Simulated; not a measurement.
**Sn3GeO8: the band gap up the ladder of functionals**

An exercise on one series of results from a longer session: the logs are not shown, and one member is left open.

Code: an electronic-structure code. PAW datasets, plane waves. Note: simulated data, non-magnetic, for a generated structure that need not be the stable one.

## The system as given

The cell was relaxed beforehand with r2SCAN.

It is orthorhombic, Pmm2 (No. 25); a = 3.736 Å, b = 6.474 Å, c = 5.616 Å in the conventional setting, 11.32 Å³ an atom. Around Sn lie 4 O at 1.97–2.08 Å; around Sn lie 5 O at 1.93–2.29 Å; around O lie 1 Ge at 1.79 Å and 1 Sn at 1.97 Å; around O lie 2 Sn at 2.00 Å; around O lie 4 Sn at 2.08–2.29 Å.

Coordinates:

```cif
data_structure
_symmetry_space_group_name_H-M 'P 1'
_symmetry_Int_Tables_number 1
_cell_length_a 3.7360
_cell_length_b 6.4738
_cell_length_c 5.6158
_cell_angle_alpha 90.000
_cell_angle_beta 90.000
_cell_angle_gamma 90.000
_cell_volume 135.83
loop_
_atom_site_label
_atom_site_type_symbol
_atom_site_fract_x
_atom_site_fract_y
_atom_site_fract_z
_atom_site_occupancy
Sn1 Sn 0.50000 0.00000 0.51345 1
Sn2 Sn 0.00000 0.74737 0.96373 1
O1 O 0.50000 0.72629 0.35858 1
O2 O 0.00000 0.00000 0.16860 1
O3 O 0.00000 0.00000 0.67786 1
O4 O 0.50000 0.74096 0.82013 1
Ge1 Ge 0.50000 0.50000 0.54299 1
Sn3 Sn 0.00000 0.25263 0.96373 1
O5 O 0.50000 0.27371 0.35858 1
O6 O 0.00000 0.50000 0.15406 1
O7 O 0.00000 0.50000 0.65813 1
O8 O 0.50000 0.25904 0.82013 1
```

The first run:

input.yaml

```yaml
crystal:
  lattice:
    - [3.7360237367, 0.0, 0.0]
    - [0.0, 6.4738188441, 0.0]
    - [0.0, 0.0, 5.6158337491]
  atoms:
    - { symbol: Sn, position: [0.5, 0.0, 0.5134485893] }
    - { symbol: Sn, position: [0.0, 0.7473703585, -0.0362653647] }
    - { symbol: O, position: [0.5, 0.7262948839, 0.3585840268] }
    - { symbol: O, position: [0.0, 0.0, 0.1686007628] }
    - { symbol: O, position: [0.0, 0.0, 0.6778623827] }
    - { symbol: O, position: [0.5, 0.7409604904, 0.8201313468] }
    - { symbol: Ge, position: [0.5, 0.5, 0.5429933738] }
    - { symbol: Sn, position: [0.0, 0.2526296415, -0.0362653647] }
    - { symbol: O, position: [0.5, 0.2737051161, 0.3585840268] }
    - { symbol: O, position: [0.0, 0.5, 0.1540603676] }
    - { symbol: O, position: [0.0, 0.5, 0.6581345063] }
    - { symbol: O, position: [0.5, 0.2590395096, 0.8201313468] }
kpoints:
  mp_grid: { grid: [8, 4, 4] }
  band_path:
    path:
      - [[0.0, 0.0, 0.0], [0.5, 0.0, 0.0], [0.5, 0.5, 0.0], [0.0, 0.5, 0.0], [0.0, 0.0, 0.0], [0.0, 0.0, 0.5], [0.5, 0.0, 0.5], [0.5, 0.5, 0.5], [0.0, 0.5, 0.5], [0.0, 0.0, 0.5]]
      - [[0.5, 0.0, 0.0], [0.5, 0.0, 0.5]]
      - [[0.0, 0.5, 0.0], [0.0, 0.5, 0.5]]
      - [[0.5, 0.5, 0.0], [0.5, 0.5, 0.5]]
    npoints: 10
hamiltonian:
  xc: pbe
scf:
  occupations: { method: fermi_dirac, width: 0.02 }
  n_extra_bands: 7
output:
  forces: true
  stress: true
  eigenvalues: true
```

Steps of the session up to this table: PBE band path; r2SCAN; Single point with HSE06; PBE+SOC; PBE0 at the same geometry.

One table of the session follows, with a row left open; its other results are not shown here.

```
  level  gap (eV)
    PBE      0.96
 r2SCAN      1.50
  HSE06         ?
PBE+SOC      0.96
   PBE0      3.26
```

Q: Estimate the row for HSE06 from the others.

As computed: gap (eV): 2.55. In the column «gap (eV)» it lies between r2SCAN (1.50) and PBE0 (3.26).

Meshes: PBE 8×4×4, r2SCAN 8×4×4, HSE06 4×2×4, PBE+SOC 8×4×4, PBE0 4×2×4

What this shows: PBE gives the least gap, 0.96 eV, and PBE0 the largest, 3.26 eV. PBE reaches 38 % of the HSE06 value, and r2SCAN 59 %. PBE0 lies 0.71 eV above HSE06, which differs from it by screening the long-range exchange.

To keep in mind: Warnings in the runs' records: stress exchange threshold loose, stress scf threshold loose.

Time and hardware: 5 timed runs behind this (inputs of 12 atoms) took 4.5 to 77 s of wall time each (median 14 s), on one NVIDIA H100 GPU, with 2 threads of AMD EPYC 7R13 (Zen 3). Of these: r2SCAN single point, 4.5 s; PBE band structure, 7.8 s; HSE06 single point, 59 s; PBE0 single point, 77 s. Each time covers all that its run computed. The hosts were shared with other jobs. The program was a development build.
